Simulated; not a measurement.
# Zr3SnO8: the cost of one run

The runs shown are made with an electronic-structure code. PAW datasets, plane waves, zero pressure. Values at 0 K without nuclear motion; spin polarisation is off, and the phase may be a hypothetical one.

## 1. The system as given

This is the cell as the run starts from it, not yet at rest; its lengths are not the crystal's.

The symmetry is Cmmm (No. 65, orthorhombic); a = 6.942 Å, b = 9.817 Å, c = 3.471 Å in the conventional setting, 9.86 Å³ an atom. Near Zr stand 8 O at 2.13 Å; near O stand 3 Zr at 2.13 Å and 1 Sn at 2.13 Å; near O stand 2 Sn at 2.13 Å and 2 Zr at 2.13 Å; near O stand 4 Zr at 2.13 Å.

The structure in full:

Space group Cmmm (No. 65). a = 6.942 Å, b = 9.817 Å, c = 3.471 Å, α = 90.00°, β = 90.00°, γ = 90.00°
```
atom  site  symmetry       x       y       z
  Zr    4e     ..2/m  0.2500  0.2500  0.0000
   O    8q       ..m  0.2500  0.8750  0.5000
  Zr    2c       mmm  0.5000  0.0000  0.5000
   O    4i       m2m  0.5000  0.6250  0.0000
   O    4i       m2m  0.5000  0.8750  0.0000
  Sn    2d       mmm  0.0000  0.0000  0.5000
```

## 2. Relaxation with PBE

File input.yaml:

```yaml
crystal:
  lattice:
    - [3.47093446, -4.90864258, 0.0]
    - [3.47093446, 4.90864258, 0.0]
    - [0.0, 0.0, 3.47093446]
  atoms:
    - { symbol: Zr, position: [0.0, 0.5, 0.0] }
    - { symbol: O, position: [0.375, 0.125, 0.5] }
    - { symbol: O, position: [0.125, 0.375, 0.5] }
    - { symbol: Zr, position: [0.5, 0.5, 0.5] }
    - { symbol: O, position: [0.875, 0.125, 0.0] }
    - { symbol: O, position: [0.625, 0.375, 0.0] }
    - { symbol: Sn, position: [0.0, 0.0, 0.5] }
    - { symbol: O, position: [0.375, 0.625, 0.0] }
    - { symbol: O, position: [0.125, 0.875, 0.0] }
    - { symbol: Zr, position: [0.5, 0.0, 0.0] }
    - { symbol: O, position: [0.875, 0.625, 0.5] }
    - { symbol: O, position: [0.625, 0.875, 0.5] }
kpoints:
  mp_grid: { grid: [4, 4, 6] }
hamiltonian:
  xc: pbe
scf:
  occupations: { method: fermi_dirac, width: 0.02 }
relax:
  f_tol: 0.005
  cell: {}
```

**Question.** How long does this run take on 1 × NVIDIA H100 80GB HBM3 with 2 threads of AMD EPYC 7R13 (Zen 3), shared host, and how much memory does it need?

About 7.1 s, with a peak of 1.3 GiB on the host.
